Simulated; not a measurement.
# TiTeO: how the settings move a single-point run

How sensitive is a single-point run of TiTeO to its settings? A reference run comes first, then one run with altered input. The cell is built on a prototype (Janus 2H monolayer) and needn't be the phase found in nature.

Program: an electronic-structure code. Level of theory: reference: DFT, HSE06, plane waves, PAW. These are calculated values, not measurements.

2 further runs of the same task are left out: 1 for a known fault of the program, 1 that didn't finish.

## Step 1: The starting structure

Symmetry: P3m1, No. 156, trigonal system. Conventional cell: a = 3.260 Å, b = 3.260 Å, c = 30.459 Å, α = 90.00°, β = 90.00°, γ = 120.00°. Ti (site symmetry 3m) is surrounded by 3 O at 2.02 Å and 3 Te at 2.82 Å. O (site symmetry 3m) has 3 Ti at 2.02 Å as nearest neighbours. Te (site symmetry 3m) has 3 Ti at 2.82 Å and 1 O at 2.85 Å as nearest neighbours.

Coordinates:

```xyz
3
Lattice="3.2599 0.0000 0.0000 -1.6299 2.8231 0.0000 0.0000 0.0000 30.4587" Properties=species:S:1:pos:R:3 pbc="T T T"
Ti    0.0000    1.8821    9.4520
O     1.6299    0.9410   10.1977
Te    1.6299    0.9410    7.3503
```

## Step 2: Baseline

The input, input.yaml:

```yaml
crystal:
  lattice:
    - [3.2598531119, 0.0, 0.0]
    - [-1.6299265559, 2.8231156075, 0.0]
    - [0.0, 0.0, 30.4586784832]
  atoms:
    - { symbol: Ti, position: [0.3333333333, 0.6666666667, 0.3103214041] }
    - { symbol: O, position: [0.6666666667, 0.3333333333, 0.334804728] }
    - { symbol: Te, position: [0.6666666667, 0.3333333333, 0.2413207311] }
  periodic: [true, true, false]
kpoints:
  mp_grid: { grid: [6, 6, 1] }
hamiltonian:
  xc: hse06
scf:
  occupations: { method: fermi_dirac, width: 0.02 }
  n_extra_bands: 4
output:
  forces: true
  stress: true
  eigenvalues: true
```

The run is started by

```sh
> dft run input.yaml --threads 4 --pin off --max-ram 4608MiB --backend cpu --events-out ev --progress --plain --runs-dir out
```

What it wrote, shortened:

```text
Warning: output.stress: scf.convergence.dr2_threshold = 1e-7 eV (the SCF's general default) is looser than the 3e-10 eV advised for a printed stress (1e-10 eV for each atom of the cell: 3). What an SCF threshold leaves in a stress goes as its square root, and in the free energy as the [...]
Warning: output.stress: scf.exx.energy_threshold = 1e-6 eV is looser than the 3e-8 eV advised for a stress under a hybrid functional (1e-8 eV for each atom of the cell: 3). Every SCF of the exchange loop can meet its threshold on dr2 while the loop round them stops early: no threshold on [...]
Warning: RAYON_NUM_THREADS=4 ignored (pool sized by the plan → 4); use --threads N
scf.n_extra_bands = 4 over 17 filled bands (N_el = 34.0): the run solves 21 bands
[...]
Pseudopotentials: kind: paw
Pseudopotential: Ti, paw, valence charge 12, recommended cutoff 420 eV (normal), Ti.paw
Pseudopotential: O, paw, valence charge 6, recommended cutoff 420 eV (normal), O.paw
Pseudopotential: Te, paw, valence charge 16, recommended cutoff 420 eV (normal), Te.paw
Functional definition: HSE06
[...]
Crystal: 3 atoms, lattice volume = 280.309 Å³
Basis set: ecut = 420 eV, 5597 PW (Γ), exchange–correlation on 48×48×432 points (8 copies of the dense FFT grid, shifted against one another)
Bands: 21, of which v1, the nominal top of the filled ones, is band 17 counted from 1 (16 counted from 0)
Symmetry: 6 space group operations
Space group: P3m1 (ITA 156), of the structure as read, at distance tolerance 6.5e-5 Å
k-points: 7 of 36 (time reversal used)
[...]
SCF iter   1: F=—  HF=-10049.171309 eV  |F-HF|=—  |Δ(HF+E_count)|=         —  Δρ=5.37e-3  dr2=8.19e-2  ethr=1.77e-3  ⟨swp⟩=7.1  Hψ=632  notcnv=0
[...]
Frozen-core exchange: fock
[...]
SCF 2 stopped early in 11 iterations: F = -10052.704367 eV  dr2 = 5.14e-6
[...]
hybrid outer 1: dexx = +2.434e-2 eV, tail = 1.14e-4 eV
[...]
Frozen-core exchange: fock
[...]
hybrid outer 2: dexx = +8.190e-6 eV, tail = 4.50e-8 eV, Δε = 4.50e-3 eV (about 1.21e-4 eV left of the loop's levels), ΔF = 1.35e-2 eV/Å (tail 1.42e-3)
[...]
Frozen-core exchange: fock
[...]
SCF iter   5: F=-10052.703789 eV  HF=-10052.703789 eV  |F-HF|=1.18e-10  |Δ(HF+E_count)|=  1.55e-10  Δρ=1.63e-7  dr2=1.38e-10  ethr=3.63e-12  ⟨swp⟩=5.1  Hψ=338  notcnv=0  defer=7
[...]
hybrid outer 3: dexx = +1.735e-8 eV, tail = 3.65e-10 eV, Δε = 1.03e-4 eV (about 8.94e-6 eV left of the loop's levels), ΔF = 1.98e-4 eV/Å (tail 2.05e-4)
hybrid SCF converged: 3 outer / 25 inner (+10 warm-up), last move |dexx| = 1.74e-8 eV, tail = 3.65e-10 eV
Stability not checked: this state was not tested for a lower state beside it, because the functional holds exact exchange (a hybrid, or Hartree-Fock), whose exchange loop this test does not read (fock_operator; see scf.lower_state_search)
Free energy (F): -10052.703789 eV
Frozen-core exchange: fock
[...]
E sigma→0 (E₀):  -10052.703684 eV
Entropy (-TS):   -0.000209 eV (-0.070 meV/atom)
Fermi energy:    -4.412621 eV
[...]
--- Forces (eV/Å), atoms counted from 1 ---
  atom   1  Ti     0.00000000     0.00000000    -0.32496873
  atom   2  O     -0.00000000    -0.00000000    -0.15062720
  atom   3  Te     0.00000000     0.00000000     0.47555944
[...]
--- 2D stress c σ (N/m, compression-positive) ---
       -0.694743      -0.000000      -0.000000
       -0.000000      -0.694743       0.000000
        0.000000       0.000000       0.000000
  P = ½ c Tr σ = -0.6947 N/m
--- Band table (eV; the first three rows and the last of 7) ---
  k-point 0: bands = ["-67.4083", "-44.1421", "-44.1421", "-44.0389", "-44.0316", "-44.0316", "-41.9962", "-41.9962", "-41.9719", "-26.5534", "-19.4000", "-11.5472", "-11.2293", "-11.2293", "-8.7187", "-4.3164", "-4.3164", "-2.2532", "-1.1815", "-0.9801", "-0.9801"]
[...]
  the weakly bound empty levels are not read free of the cell's end (exact_exchange)
```

It took 1.7 min on 4 threads of Arm Neoverse N1, shared host; peak memory 3.3 GiB.

## Step 3: Changed: preconditioner resta

input.yaml, as its differences from that of step 2:

```diff
@@ -17,2 +17,3 @@
   n_extra_bands: 4
+  mixing: { preconditioner: resta }
 output:
```

The run is started by

```sh
> dft run input.yaml --threads 4 --pin off --max-ram 4608MiB --backend cpu --events-out ev --progress --plain --runs-dir out
```

What it wrote, shortened:

```text
Warning: output.stress: scf.convergence.dr2_threshold = 1e-7 eV (the SCF's general default) is looser than the 3e-10 eV advised for a printed stress (1e-10 eV for each atom of the cell: 3). What an SCF threshold leaves in a stress goes as its square root, and in the free energy as the [...]
Warning: output.stress: scf.exx.energy_threshold = 1e-6 eV is looser than the 3e-8 eV advised for a stress under a hybrid functional (1e-8 eV for each atom of the cell: 3). Every SCF of the exchange loop can meet its threshold on dr2 while the loop round them stops early: no threshold on [...]
Warning: RAYON_NUM_THREADS=4 ignored (pool sized by the plan → 4); use --threads N
scf.n_extra_bands = 4 over 17 filled bands (N_el = 34.0): the run solves 21 bands
[...]
Pseudopotentials: kind: paw
Pseudopotential: Ti, paw, valence charge 12, recommended cutoff 420 eV (normal), Ti.paw
Pseudopotential: O, paw, valence charge 6, recommended cutoff 420 eV (normal), O.paw
Pseudopotential: Te, paw, valence charge 16, recommended cutoff 420 eV (normal), Te.paw
Functional definition: HSE06
[...]
Crystal: 3 atoms, lattice volume = 280.309 Å³
[...]
hybrid outer 3: dexx = +1.358e-8 eV, tail = 3.07e-10 eV, Δε = 8.38e-5 eV (about 6.69e-6 eV left of the loop's levels), ΔF = 1.72e-4 eV/Å (tail 1.70e-4)
hybrid SCF converged: 3 outer / 23 inner (+11 warm-up), last move |dexx| = 1.36e-8 eV, tail = 3.07e-10 eV
Stability not checked: this state was not tested for a lower state beside it, because the functional holds exact exchange (a hybrid, or Hartree-Fock), whose exchange loop this test does not read (fock_operator; see scf.lower_state_search)
Free energy (F): -10052.703789 eV
Frozen-core exchange: fock
[...]
E sigma→0 (E₀):  -10052.703684 eV
Entropy (-TS):   -0.000209 eV (-0.070 meV/atom)
Fermi energy:    -4.412627 eV
[...]
--- Forces (eV/Å), atoms counted from 1 ---
  atom   1  Ti     0.00000000     0.00000000    -0.32497224
  atom   2  O     -0.00000000    -0.00000000    -0.15060644
  atom   3  Te     0.00000000     0.00000000     0.47556414
[...]
--- 2D stress c σ (N/m, compression-positive) ---
       -0.694712      -0.000000      -0.000000
       -0.000000      -0.694712       0.000000
        0.000000       0.000000       0.000000
  P = ½ c Tr σ = -0.6947 N/m
--- Band table (eV; the first three rows and the last of 7) ---
[... band rows left out ...]
[...]
  the weakly bound empty levels are not read free of the cell's end (exact_exchange)
```

It took 1.7 min on 4 threads of Arm Neoverse N1, shared host; peak memory 3.3 GiB.

Same state: the changed mixing leaves the energy within 0.5 meV/atom. Cost: 34 SCF cycles against 35.

## Step 4: All runs together

```tsv
run	ending	energy change	gap (eV)	force (eV/Å)	cycles	time
reference	converged	0	0.00	0.48	35	1.7 min
1: preconditioner resta	converged	0.0 meV/atom	0.00	0.48	34	1.7 min
```

Residual by cycle in the longest SCF loop of each run; runs are numbered as in the table. The quantity is the density residual dr2, in eV.

```tsv
cycle	reference	run 1
1	1.41	1.41
2	35.1	9.21
3	0.687	0.21
4	0.0202	0.00531
5	0.00397	0.00319
6	0.00333	8.3e-4
7	8.8e-4	3.3e-4
8	4.1e-4	3.8e-4
9	3.9e-5	9.4e-5
10	2.0e-4	1.3e-5
11	5.1e-6	2.8e-5
12	-	4.3e-6
```

With the changed mixing the energy agrees within 0.5 meV/atom. Cost: 34 SCF cycles against 35. The reference has no spin polarisation; with Ti present, a magnetic state may lie lower.
